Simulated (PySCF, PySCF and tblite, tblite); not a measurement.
# allyl butyrate (C₇H₁₂O₂): a path driven as rotation about a bond, and NMR exchange, part 3 of 3

PySCF and tblite. Atoms count from 0. Earlier steps stand in the parts before.

## (13) Shieldings, end: PBE0/cc-pVDZ

What the job is given:

```
{"job": {"kind": "nmr", "xc": "PBE0", "basis": "cc-pVDZ", "pop": false}, "charge": 0, "multiplicity": 1}
C      3.894375    -0.106427    -0.258557
C      3.121173     0.900954     0.094511
C      1.629221     0.822950     0.248432
O      1.177726    -0.479744    -0.062947
C     -0.106063    -0.858725     0.058167
O     -0.391949    -1.991009    -0.218672
C     -1.102056     0.170213     0.556770
C     -2.534907    -0.360587     0.522596
C     -3.070108    -0.459660    -0.900321
H      3.481527    -1.078034    -0.465556
H      4.960118     0.006547    -0.352630
H      3.523320     1.882731     0.305599
H      1.362256     1.089041     1.281716
H      1.161849     1.560612    -0.420932
H     -1.024600     1.074105    -0.053075
H     -0.824364     0.433039     1.582196
H     -2.553678    -1.349206     0.982860
H     -3.172202     0.304532     1.109430
H     -2.455792    -1.140864    -1.482218
H     -3.067882     0.516143    -1.383213
H     -4.089560    -0.836737    -0.893907
```

What it wrote:

```text
coarse grid: 17216 points
cycle   1  E = -423.7293302588  dE =  1.305e+00  |g| = 9.466e-01  |ddm| = 8.312e+00
cycle   2  E = -423.2958906625  dE =  4.334e-01  |g| = 1.759e+00  |ddm| = 3.432e+00
cycle   3  E = -423.8997293282  dE = -6.038e-01  |g| = 2.888e-01  |ddm| = 2.303e+00
cycle   4  E = -423.9160627644  dE = -1.633e-02  |g| = 8.914e-02  |ddm| = 4.576e-01
cycle   5  E = -423.9172889073  dE = -1.226e-03  |g| = 3.185e-02  |ddm| = 1.232e-01
cycle   6  E = -423.9175151309  dE = -2.262e-04  |g| = 5.417e-03  |ddm| = 5.176e-02
cycle   7  E = -423.9175207954  dE = -5.664e-06  |g| = 1.961e-03  |ddm| = 8.803e-03
final grid: 165336 points
cycle   8  E = -423.9287394916  dE = -4.147e-05  |g| = 1.383e-02  |ddm| = 8.434e-02
cycle   9  E = -423.9286882083  dE =  5.128e-05  |g| = 2.108e-02  |ddm| = 4.849e-02
cycle  10  E = -423.9287812582  dE = -9.305e-05  |g| = 3.215e-03  |ddm| = 2.866e-02
cycle  11  E = -423.9287833948  dE = -2.137e-06  |g| = 5.279e-04  |ddm| = 4.490e-03
cycle  12  E = -423.9287834422  dE = -4.740e-08  |g| = 1.923e-04  |ddm| = 8.555e-04
cycle  13  E = -423.9287834495  dE = -7.224e-09  |g| = 4.490e-05  |ddm| = 2.780e-04
cycle  14  E = -423.9287834499  dE = -4.171e-10  |g| = 1.661e-05  |ddm| = 8.618e-05
converged SCF energy = -423.9287834499

GIAO shielding tensors (ppm)
atom      isotropic    diamagn.    paramagn.     s11        s22        s33       span
  0 C       83.403     252.293    -168.891    -24.240     83.866    190.583    214.823
  1 C       68.192     254.722    -186.531    -39.184     80.364    163.395    202.579
  2 C      131.768     251.192    -119.424    113.501    119.862    161.941     48.440
  3 O      148.240     396.991    -248.751    -48.099    235.632    257.187    305.285
  4 C       32.819     256.555    -223.736    -57.445     69.106     86.796    144.241
  5 O      -79.422     401.872    -481.294   -380.567   -173.142    315.443    696.010
  6 C      163.093     255.560     -92.466    151.719    155.585    181.976     30.257
  7 C      176.769     245.153     -68.384    170.358    176.762    183.186     12.828
  8 C      183.331     245.460     -62.129    168.415    182.541    199.037     30.622
  9 H       25.583      35.034      -9.451     22.875     23.551     30.322      7.448
 10 H       26.225      24.694       1.531     23.625     25.776     29.273      5.647
 11 H       25.805      28.219      -2.413     24.418     25.059     27.938      3.520
 12 H       27.235      34.182      -6.947     22.650     28.484     30.571      7.920
 13 H       27.155      35.011      -7.855     22.538     28.305     30.623      8.085
 14 H       29.881      37.099      -7.219     25.016     30.809     33.817      8.801
 15 H       29.435      34.674      -5.239     24.054     29.934     34.317     10.262
 16 H       29.708      30.963      -1.255     26.150     27.959     35.014      8.863
 17 H       30.357      29.010       1.347     25.147     29.156     36.769     11.621
 18 H       30.224      31.838      -1.614     25.287     30.729     34.657      9.370
 19 H       31.337      30.817       0.521     27.251     29.498     37.264     10.013
 20 H       30.728      26.401       4.327     26.371     27.787     38.026     11.654
```

It took 30 s on 1 thread of Arm Neoverse V1, shared host; peak memory 0.89 GiB.

Key values: HOMO -7.61 eV, LUMO 0.43 eV; dipole 3.84 D.

## (14) Second level: PBE0/cc-pVDZ + D3(BJ)

What the job is given:

```
{"job": {"smiles": "C=CCOC(=O)CCC", "charge": 0, "mult": 1, "motion": "rotation", "what": "ester", "atoms": [4, 3], "drives": [{"terms": [["t", [5, 4, 3, 2], 0.5], ["t", [6, 4, 3, 2], 0.5]], "by": 180, "n": 12}], "study": "path", "level": {"kind": "nmr", "xc": "PBE0", "basis": "cc-pVDZ", "wide": true}, "fields": [100, 500, 900], "first": 0, "seed": 860, "kind": "pathvar"}, "charge": 0, "multiplicity": 1}
C      3.298023     0.016653     0.709896
C      3.061025     0.549584    -0.472507
C      1.724949     1.035763    -0.950246
O      0.680929     0.834044    -0.004594
C      0.012009    -0.324764    -0.069676
O      0.210221    -1.169758    -0.901234
C     -1.016783    -0.412111     1.035286
C     -2.354401    -0.928936     0.503232
C     -3.014542     0.080686    -0.427249
H      2.519224    -0.104599     1.444338
H      4.279679    -0.321481     0.991414
H      3.848588     0.668773    -1.203674
H      1.759236     2.114675    -1.133470
H      1.466638     0.519887    -1.884434
H     -1.125878     0.570327     1.495191
H     -0.626997    -1.107439     1.782984
H     -2.176550    -1.860690    -0.036110
H     -3.016086    -1.139997     1.345332
H     -2.381323     0.269510    -1.291026
H     -3.185972     1.023731     0.088091
H     -3.970908    -0.296913    -0.780686
```

What it wrote:

```text
stationary points (kcal/mol above the start)
  n  kind          group   xTB      DFT    lowest mode
  0  minimum      C1       0.00     0.00      16.9
  1  saddle       C1      14.76    12.18    -118.6
  2  minimum      C1       7.52     6.39      36.9

GFN2-xTB energies: T/K, barrier G, reaction G (kcal/mol), k forward, k back (1/s)
 150.00    14.15     7.51   7.57e-09        658
 200.00    14.20     7.54    0.00125   2.17e+05
 250.00    14.26     7.56       1.76   7.11e+06
 298.15    14.33     7.56        195   6.83e+07
 350.00    14.40     7.56   7.43e+03   3.91e+08
 400.00    14.48     7.55   1.03e+05   1.38e+09
 500.00    14.64     7.52   4.17e+06   8.06e+09

PBE/pcSseg-1 + D3(BJ) energies: T/K, barrier G, reaction G (kcal/mol), k forward, k back (1/s)
 150.00    11.95     6.58    1.2e-05   4.58e+04
 200.00    12.01     6.61      0.314   5.22e+06
 250.00    12.07     6.63        146   9.07e+07
 298.15    12.13     6.63   7.95e+03   5.78e+08
 350.00    12.21     6.63   1.75e+05   2.41e+09
 400.00    12.28     6.62   1.63e+06   6.76e+09
 500.00    12.44     6.59    3.8e+07   2.88e+10

PBE0/cc-pVDZ + D3(BJ) energies: T/K, barrier G, reaction G (kcal/mol), k forward, k back (1/s)
 150.00    11.57     6.38    4.3e-05   8.63e+04
 200.00    11.63     6.42       0.82    8.4e+06
 250.00    11.69     6.43        316   1.33e+08
 298.15    11.75     6.44   1.51e+04   7.94e+08
 350.00    11.82     6.44   3.02e+05   3.16e+09
 400.00    11.90     6.43   2.63e+06   8.57e+09
 500.00    12.06     6.40   5.57e+07   3.48e+10
```

Wall time 5 min (1 thread of Arm Neoverse V1, shared host); peak memory 0.89 GiB. This counts the runs that the step sums up.

Barriers by level (kcal/mol; entropies in cal/(mol K)). Zero-point and thermal terms come from xTB in every row. ΔG‡ leaves symmetry out; the rate counts one path; effective ΔG‡, where given, is the barrier that would give that rate by Eyring's equation alone:

```csv
level,ΔE‡,with zero-point,ΔH‡,ΔS‡,ΔG‡ (298 K),ΔE of reaction,k at 298 K (1/s),effective ΔG‡
GFN2-xTB,14.76,14.02,13.66,-2.2,14.33,7.52,2e+02,14.33
PBE/pcSseg-1 + D3(BJ),12.56,11.82,11.47,-2.2,12.13,6.59,8e+03,12.13
PBE0/cc-pVDZ + D3(BJ),12.18,11.44,11.09,-2.2,11.75,6.39,1.5e+04,11.75
```

## (15) Results

The summary covers parts 1 to 3.

| quantity | value |
| --- | --- |
| barrier (PBE/pcSseg-1 + D3(BJ)) | ΔE‡ 12.6, ΔG‡(298 K) 12.1 kcal/mol |
| barrier (GFN2-xTB) | ΔE‡ 14.8 kcal/mol |
| rate at 298 K | 8e+03 s⁻¹ |
| end of the path | 6.6 kcal/mol from the start |

In words: DFT puts the top 12.6 kcal/mol above the start (xTB: 14.8); the rate from the DFT barrier is 8e+03 s⁻¹ at 298 K. An error of 1.4 kcal/mol changes that rate tenfold. It was not proven that each saddle links the two ends. PBE0/cc-pVDZ + D3(BJ) moves the barrier from 12.6 to 12.2 kcal/mol.
